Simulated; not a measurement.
# HfAs3: one candidate structure, part 4 of 4

Where does HfAs3 go from the start given, A15 type (Pm-3n, No. 223)?

DFT r2SCAN, scalar-relativistic, plane waves, PAW. Earlier steps stand in the parts before.

## (5) The same system, input altered

The input, input.yaml:

```yaml
crystal:
  lattice:
    - [5.2889043534, 0.0, 0.0]
    - [0.0, 5.2889043534, 0.0]
    - [0.0, 0.0, 5.2889043534]
  atoms:
    - { symbol: Hf, position: [0.0, 0.0, 0.0] }
    - { symbol: Hf, position: [0.5, 0.5, 0.5] }
    - { symbol: As, position: [0.0, 0.5, 0.25] }
    - { symbol: As, position: [0.0, 0.5, 0.75] }
    - { symbol: As, position: [0.25, 0.0, 0.5] }
    - { symbol: As, position: [0.75, 0.0, 0.5] }
    - { symbol: As, position: [0.5, 0.75, 0.0] }
    - { symbol: As, position: [0.5, 0.25, 0.0] }
basis:
  ecutwfc: 500
kpoints:
  mp_grid: { grid: [8, 7, 9] }
hamiltonian:
  xc: r2scan
scf:
  occupations: { method: gaussian, width: 0.1 }
  max_iter: 100
output:
  forces: true
  eigenvalues: true
  stress: true
```

Run with:

```console
$ dft run input.yaml --threads 1 --pin off --max-ram 2560MiB --backend cpu --events-out ev --progress --plain --runs-dir out
```

Log, cut to the lines that bear on the results:

```text
Warning: crystal.symmetry: narrowed to the stabiliser of the k-point mesh — unitary ops 48 → 8; excluded 40 operations that carry a point of the 8×7×9 mesh (shift [0, 0, 0]) off the mesh (the run samples exactly the mesh kpoints.mp_grid names, as under crystal.symmetry.detect: false, and [...]
Warning: RAYON_NUM_THREADS=1 ignored (pool sized by the plan → 1); use --threads N
[...]
Pseudopotentials: kind: paw
Pseudopotential: Hf, paw, valence charge 26, recommended cutoff 500 eV (meta_gga), Hf.paw
Pseudopotential: As, paw, valence charge 15, recommended cutoff 500 eV (meta_gga), As.paw
[...]
  atom   2  Hf     0.00000000     0.00000000     0.00000000
  atom   3  As     0.00000000     0.00000000     0.04005434
  atom   4  As     0.00000000     0.00000000    -0.04005434
  atom   5  As    -0.00299817     0.00000000     0.00000000
  atom   6  As     0.00299817     0.00000000     0.00000000
  atom   7  As     0.00000000     0.02710478     0.00000000
  atom   8  As     0.00000000    -0.02710478     0.00000000
[...]
--- Stress (GPa, compression-positive) ---
        0.363578       0.000000       0.000000
        0.000000      -0.427270       0.000000
        0.000000       0.000000       0.193054
  P = ⅓ Tr σ = 0.0431 GPa (0.431 kbar)
--- Band table (eV; the first three rows and the last of 100) ---
[...]
```

Run time: 46 s. Hardware: 1 thread of AMD EPYC 9B45 (Zen 5), shared host; peak memory 1.4 GiB.

## (6) Can this result be trusted?

This run ends as converged, with warnings (symmetry narrowed by mesh). Its log warns: «crystal.symmetry: narrowed to the stabiliser of the k-point mesh — unitary ops 48 → 8; excluded 40 operations that carry a point of the 8×7×9 mesh (shift [0, 0 ...»

The suspect setting: kpoints.mp_grid.grid is [8, 7, 9]. The mesh has lower symmetry than the crystal, so equivalent directions are sampled differently.

To undo it: set kpoints.mp_grid.grid to [8, 8, 8].

| run | ending | energy change | pressure (GPa) | gap (eV) | force (eV/Å) | cycles | time |
| --- | --- | --- | --- | --- | --- | --- | --- |
| step 4 | converged | 0 | 0.0 | 0.00 | 0.00 | - | 68 s |
| altered | converged | +5.2 meV/atom | 0.0 | 0.00 | 0.04 | 9 | 46 s |

Changing the k-point mesh moves the energy by +5.2 meV/atom, and the largest force goes from 0.00 to 0.04 eV/Å. The energy is not variational in the mesh, so the sign tells nothing.

## (7) Results

What follows sums up all 4 parts. Changes of volume or cell count from the first structure of part 1.

Formation energies count from the elements, computed with the same settings in runs not shown here.

| quantity | value |
| --- | --- |
| cell | a = 5.289 Å, b = 5.289 Å, c = 5.289 Å, α = 90.00°, β = 90.00°, γ = 90.00° |
| space group | Pm-3n (No. 223) |
| volume | 18.49 Å³/atom |
| gap on the mesh | none (metal) |
| formation energy from the elements | -0.177 eV/atom |

The space group stayed Pm-3n, and from the first guess the volume went from 21.24 to 18.49 Å³/atom. With -0.18 eV/atom it lies under the elements, which doesn't yet make it stable against other compounds of them. The runs treat Hf without spin-orbit coupling.
